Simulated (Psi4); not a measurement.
# ZnHOF (SMILES [OH][Zn][F]): PBEh-3c/def2-mSVP (Cholesky decomposition)

What is the energy change on altering one bond length of ZnHOF at PBEh-3c/def2-mSVP (Cholesky decomposition)? 

Program for the calculation: Psi4 1.11.

### 1 Starting point

The species is ZnHOF (4 atoms), meant as a singlet with charge 0. SMILES: `[OH][Zn][F]`. The shape is that of a PBE0-D4/def2-TZVP optimisation.

Bond lengths: O1–Zn2 1.759 Å, Zn2–F3 1.739 Å, O1–H4 0.959 Å. Angles: O1–Zn2–F3 176.0°, Zn2–O1–H4 115.0°.

### 2 The energy at PBEh-3c/def2-mSVP (Cholesky decomposition)

The input, fhozn.dat:

```
memory 1.6 GB

molecule system {
  O     -1.142400     0.290900    -0.276000
  Zn     0.408800    -0.296000     0.310600
  F      1.882200    -0.937700     0.974300
  H     -1.093100     0.882500    -1.029300
  units angstrom
  symmetry c1
  no_reorient
  no_com
}

set scf_type cd

result = energy('pbeh-3c')
print_variables()
```

Command:

```console
$ psi4 -n 1 fhozn.dat fhozn.out
```

fhozn.out:

```text
[...]
  Running in c1 symmetry.
[...]
  Nuclear repulsion =  177.670500911699264
[...]
  Multiplicity = 1
[...]
  Nalpha       = 24
  Nbeta        = 24
[...]
    Number of basis functions: 63
[...]
   @RKS iter   1: -1952.19938761061098   -2.11344e+00   3.46037e-02 DIIS/ADIIS
[...]
   @RKS iter  11: -1953.78606711993939   -3.35876e-09   4.07806e-07 DIIS
[...]
    Orbital Energies [Eh]
    ---------------------
    Doubly Occupied:
       1A   -348.746302     2A    -42.829298     3A    -37.707925
       4A    -37.707468     5A    -37.703346     6A    -25.008602
       7A    -19.465662     8A     -5.090229     9A     -3.434470
      10A     -3.433322    11A     -3.427725    12A     -1.198638
      13A     -1.052663    14A     -0.636118    15A     -0.624113
      16A     -0.623427    17A     -0.620742    18A     -0.620691
      19A     -0.498161    20A     -0.435768    21A     -0.409097
      22A     -0.407316    23A     -0.370390    24A     -0.343231
[...]
  @RKS Final Energy: -1953.78606711993939
   => Energetics <=
    Nuclear Repulsion Energy =            177.6705009116992642
    One-Electron Energy =               -3081.5995080466850595
    Two-Electron Energy =                1002.7386193966650580
    DFT Exchange-Correlation Energy =     -52.6041044849731207
    Empirical Dispersion Energy =           0.0084251033544658
    VV10 Nonlocal Energy =                  0.0000000000000000
    Total Energy =                      -1953.7860671199396165
[...]
 Multipole Moments:
 ------------------------------------------------------------------------------------
     Multipole            Electronic (a.u.)      Nuclear  (a.u.)        Total (a.u.)
 ------------------------------------------------------------------------------------
 L = 1.  Multiply by 2.5417464519 to convert [e a0] to [Debye]
 Dipole X            :        -35.9487058           35.8509392           -0.0977666
 Dipole Y            :         27.1550803          -26.6632797            0.4918006
 Dipole Z            :        -28.6735550           28.0612991           -0.6122558
 Magnitude           :                                                    0.7913807
[...]
```

Wall time 11 s (1 thread of Intel Xeon Platinum 8259CL at 2.50GHz (Skylake/Cascade Lake), shared host); peak memory 0.36 GiB.

### 3 The distorted shape

The input, job.json:

```json
{
  "schema_name": "qcschema_input",
  "schema_version": 1,
  "molecule": {
    "schema_name": "qcschema_molecule",
    "schema_version": 2,
    "symbols": ["O", "Zn", "F", "H"],
    "geometry": [-2.17745393, 0.32615917, -0.23689607, 0.75388923, -0.78292109, 0.87161728, 3.5382117, -1.99555835, 2.12582851, -2.06565963, 1.6676833, -1.9450951],
    "molecular_charge": 0,
    "molecular_multiplicity": 1,
    "fix_symmetry": "c1",
    "fix_com": true,
    "fix_orientation": true
  },
  "driver": "energy",
  "model": {
    "method": "pbeh-3c",
    "basis": "(auto)"
  },
  "keywords": {
    "scf_type": "cd"
  }
}
```

Command:

```console
$ psi4 --qcschema job.json -n 1 --memory 1600MB
```

stdout:

```text
[...]
  Running in c1 symmetry.
[...]
  Nuclear repulsion =  176.505178599809909
[...]
  Multiplicity = 1
[...]
  Nalpha       = 24
  Nbeta        = 24
[...]
    Number of basis functions: 63
[...]
   @RKS iter   1: -1952.14280867682464   -2.17533e+00   3.46943e-02 DIIS/ADIIS
[...]
   @RKS iter  11: -1953.76175502304773   -6.45014e-09   5.07504e-07 DIIS
[...]
    Orbital Energies [Eh]
    ---------------------
    Doubly Occupied:
       1A   -348.744932     2A    -42.827963     3A    -37.706598
       4A    -37.706088     5A    -37.702031     6A    -25.007423
       7A    -19.482596     8A     -5.088809     9A     -3.433040
      10A     -3.431812    11A     -3.426361    12A     -1.197493
      13A     -1.017189    14A     -0.628618    15A     -0.622677
      16A     -0.621327    17A     -0.619225    18A     -0.619120
      19A     -0.469653    20A     -0.434641    21A     -0.407902
      22A     -0.405741    23A     -0.366144    24A     -0.338860
[...]
  @RKS Final Energy: -1953.76175502304773
   => Energetics <=
    Nuclear Repulsion Energy =            176.5051785998099092
    One-Electron Energy =               -3079.4285481757874550
    Two-Electron Energy =                1001.7113393682718652
    DFT Exchange-Correlation Energy =     -52.5579912548468116
    Empirical Dispersion Energy =           0.0082664395049063
    VV10 Nonlocal Energy =                  0.0000000000000000
    Total Energy =                      -1953.7617550230477264
[...]
 Multipole Moments:
 ------------------------------------------------------------------------------------
     Multipole            Electronic (a.u.)      Nuclear  (a.u.)        Total (a.u.)
 ------------------------------------------------------------------------------------
 L = 1.  Multiply by 2.5417464519 to convert [e a0] to [Debye]
 Dipole X            :        -35.0901378           34.9752911           -0.1148466
 Dipole Y            :         37.6890727          -37.1707012            0.5183715
 Dipole Z            :        -42.0848475           41.4407113           -0.6441362
 Magnitude           :                                                    0.8347516
[...]
```

The result, in JSON:

```text
{
 "driver": "energy",
 "model": {
  "method": "pbeh-3c",
  "basis": "(auto)"
 },
 "success": true,
 "return_result": -1953.7617550230477,
 "properties": {
  "calcinfo_nbasis": 63,
  "calcinfo_nmo": 63,
  "calcinfo_nalpha": 24,
  "calcinfo_nbeta": 24,
  "calcinfo_natom": 4,
  "nuclear_repulsion_energy": 176.5051785998099,
  "return_energy": -1953.7617550230477,
  "scf_one_electron_energy": -3079.4285481757875,
  "scf_two_electron_energy": 1001.7113393682719,
  "scf_xc_energy": -52.55799125484681,
  "scf_dispersion_correction_energy": 0.00826643950490628,
  "scf_dipole_moment": [-0.11484663514663396, 0.5183714659001026, -0.6441362017114329],
  "scf_total_energy": -1953.7617550230477,
  "scf_iterations": 11
 }
}
```

It took 10 s on 1 thread of Intel Xeon Platinum 8259CL at 2.50GHz (Skylake/Cascade Lake), shared host; peak memory 0.35 GiB.

### 4 Outcome

Level: PBEh-3c/def2-mSVP (Cholesky decomposition).

| quantity | value |
| --- | --- |
| first shape: total energy | -1953.78607 Eh |
| first shape: dipole moment | 2.01 D |
| first shape: HOMO energy | -9.34 eV |
| first shape: LUMO energy | -0.45 eV |
| first shape: HOMO–LUMO gap | 8.89 eV |
| distorted shape: total energy | -1953.76176 Eh |
| distorted shape: dipole moment | 2.12 D |
| distorted shape: HOMO energy | -9.22 eV |
| distorted shape: LUMO energy | -0.55 eV |
| distorted shape: HOMO–LUMO gap | 8.67 eV |
| energy change with the O1–H4 bond stretched from 0.959 to 1.151 Å | 0.662 eV |

In words: With the O1–H4 bond stretched from 0.959 to 1.151 Å the energy rises by 0.66 eV (15.3 kcal/mol). The first shape isn't relaxed at this level, so the change isn't measured from a minimum.
